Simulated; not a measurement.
# HfAu: the cost of one run

Method: DFT PBE, scalar-relativistic, plane waves, PAW.

### 1 The starting structure

It takes space group P4/nmm (No. 129, tetragonal). The conventional cell has a = 3.484 Å, b = 3.484 Å, c = 6.321 Å, α = 90.00°, β = 90.00°, γ = 90.00°. Around Hf (site symmetry 4mm) lie 5 Au at 2.84 to 3.03 Å and 4 Hf at 3.10 Å. Au (site symmetry 4mm) has 5 Hf at 2.84 to 3.03 Å and 4 Au at 2.95 Å as nearest neighbours.

Structure file:

```
CELL_PARAMETERS angstrom
3.48386 0.00000 0.00000
0.00000 3.48386 0.00000
0.00000 0.00000 6.32052
ATOMIC_POSITIONS crystal
Hf 0.00000 0.50000 0.85158
Hf 0.50000 0.00000 0.14842
Au 0.00000 0.50000 0.37143
Au 0.50000 0.00000 0.62857
```

The structure comes from the Materials Project (structure only).

### 2 A change within a subgroup

The change: strain xx, yy, zz, yz, xz, xy = -1.0, -1.0, +2.6, -1.0, -1.0, +4.0 %; atoms moved by 0.15 Å root mean square, at most 0.15 Å.

File input.yaml:

```yaml
crystal:
  lattice:
    - [3.4503478022, 0.1393545024, -0.0351521732]
    - [0.1393545024, 3.4503478022, -0.0351521732]
    - [-0.0637740682, -0.0637740682, 6.4827067176]
  atoms:
    - { symbol: Hf, position: [0.0218568931, 0.5362435473, 0.8585347614] }
    - { symbol: Hf, position: [0.4637564527, -0.0218568931, 0.1414652386] }
    - { symbol: Au, position: [-0.0215150635, 0.4640982823, 0.3726921156] }
    - { symbol: Au, position: [0.5359017177, 0.0215150635, 0.6273078844] }
basis:
  ecutwfc: 420
kpoints:
  mp_grid: { grid: [10, 10, 6] }
hamiltonian:
  xc: pbe
scf:
  occupations: { method: gaussian, width: 0.1 }
output:
  forces: true
  stress: true
  eigenvalues: true
  populations: true
```

Started as:

```bash
dft run input.yaml --threads 1 --pin off --max-ram 1331MiB --backend cpu --events-out ev --progress --plain --runs-dir out
```

**Question.** How long does this run take on 1 thread of an x86-64 CPU, shared host, and how much memory does it need?

About 56 s, with a peak of 0.74 GiB.
